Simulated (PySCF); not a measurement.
# GeH2F (SMILES [F][GeH2]): FCI/STO-3G

What is the energy change on altering one bond length of GeH2F at FCI/STO-3G? 

Program for the calculation: PySCF 2.14.0.

8 further runs of the same task are left out: 2 that didn't finish, 6 set aside as unsound or not needed.

## (1) Starting point

The species is GeH2F (4 atoms), meant as a doublet with charge 0. As SMILES, `[F][GeH2]`. The coordinates come from a PBE0-D4/def2-TZVP relaxation.

Bond lengths: F1–Ge2 1.745 Å, Ge2–H3 1.549 Å, Ge2–H4 1.549 Å. Angles: F1–Ge2–H3 105.4°, F1–Ge2–H4 105.4°, H3–Ge2–H4 113.3°.

## (2) A single-point energy at FCI/STO-3G

The input, run.py:

```python
from pyscf import gto, scf, mcscf

mol = gto.Mole()
mol.atom = '''
F        0.138200      -0.585400       1.442000
Ge       0.305700      -0.223200      -0.257100
H       -1.078800      -0.527800      -0.882000
H        0.690400       1.276000      -0.323100
'''
mol.spin = 1
mol.max_memory = 1860
mol.basis = 'sto-3g'
mol.verbose = 3
mol.build()

myscf = scf.ROHF(mol)
myscf.conv_tol = 1e-10
myscf.kernel()
if not myscf.converged:
    myscf = myscf.newton().run(myscf.mo_coeff, myscf.mo_occ)

cas = mcscf.CASCI(myscf, myscf.mo_coeff.shape[-1] - 10, (mol.nelec[0] - 10, mol.nelec[1] - 10))  # full CI above the frozen core
cas.fix_spin_(ss=0.75)
cas.kernel()
e_final = cas.e_tot
print(f'total energy: {e_final:.8f} hartree')
```

Launch:

```sh
$ OMP_NUM_THREADS=1 python run.py
```

Output:

```text
converged SCF energy = -2150.9038253314
CASCI E = -2150.97598646807  E(CI) = -157.834278694308  S^2 = 0.7500000
total energy: -2150.97598647 hartree
```

Wall time 25 s (1 thread of AMD EPYC 7R43 (Zen 3), shared host); peak memory 0.24 GiB.

## (3) The distorted shape at the same level

The input, calc.py:

```python
from pyscf import gto, scf, mcscf

system = gto.M(
    atom='F 0.054450 -0.766500 2.291551; Ge 0.305700 -0.223200 -0.257100; H -1.078800 -0.527800 -0.882000; H 0.690400 1.276000 -0.323100',
    basis='sto-3g',
    max_memory=1860,
    spin=1,
    verbose=3,
)

mf = scf.ROHF(system)
mf.conv_tol = 1e-10
mf.kernel()
if not mf.converged:
    mf = mf.newton().run(mf.mo_coeff, mf.mo_occ)

cas = mcscf.CASCI(mf, mf.mo_coeff.shape[-1] - 10, (system.nelec[0] - 10, system.nelec[1] - 10))  # full CI above the frozen core
cas.fix_spin_(ss=0.75)
cas.kernel()
e_tot = cas.e_tot
print('E(%s) = %.9f' % ('FCI', e_tot))
```

Launch:

```sh
$ OMP_NUM_THREADS=1 python calc.py
```

Output:

```text
SCF not converged.
SCF energy = -2150.7135961662
converged SCF energy = -2150.79919642129
CASCI E = -2150.86909594307  E(CI) = -147.192765930201  S^2 = 0.7500000
E(FCI) = -2150.869095943
```

Wall time 50 s (1 thread of AMD EPYC 7R43 (Zen 3), shared host); peak memory 0.23 GiB.

## (4) Results

Level: FCI/STO-3G, 10 core orbitals frozen.

| quantity | value |
| --- | --- |
| first shape: total energy | -2150.97599 Eh |
| first shape: dipole moment (Hartree–Fock density) | 1.50 D |
| first shape: correlation energy (10 core orbitals frozen) | -72.2 mEh |
| distorted shape: total energy | -2150.86910 Eh |
| distorted shape: dipole moment (Hartree–Fock density) | 1.22 D |
| distorted shape: correlation energy (10 core orbitals frozen) | -69.9 mEh |
| energy change with the F1–Ge2 bond stretched from 1.745 to 2.618 Å | 2.909 eV |

What this shows: With the F1–Ge2 bond stretched from 1.745 to 2.618 Å the energy rises by 2.91 eV (67 kcal/mol). The first shape isn't relaxed at this level, so the change isn't measured from a minimum. The minimal basis adds a large error of its own.
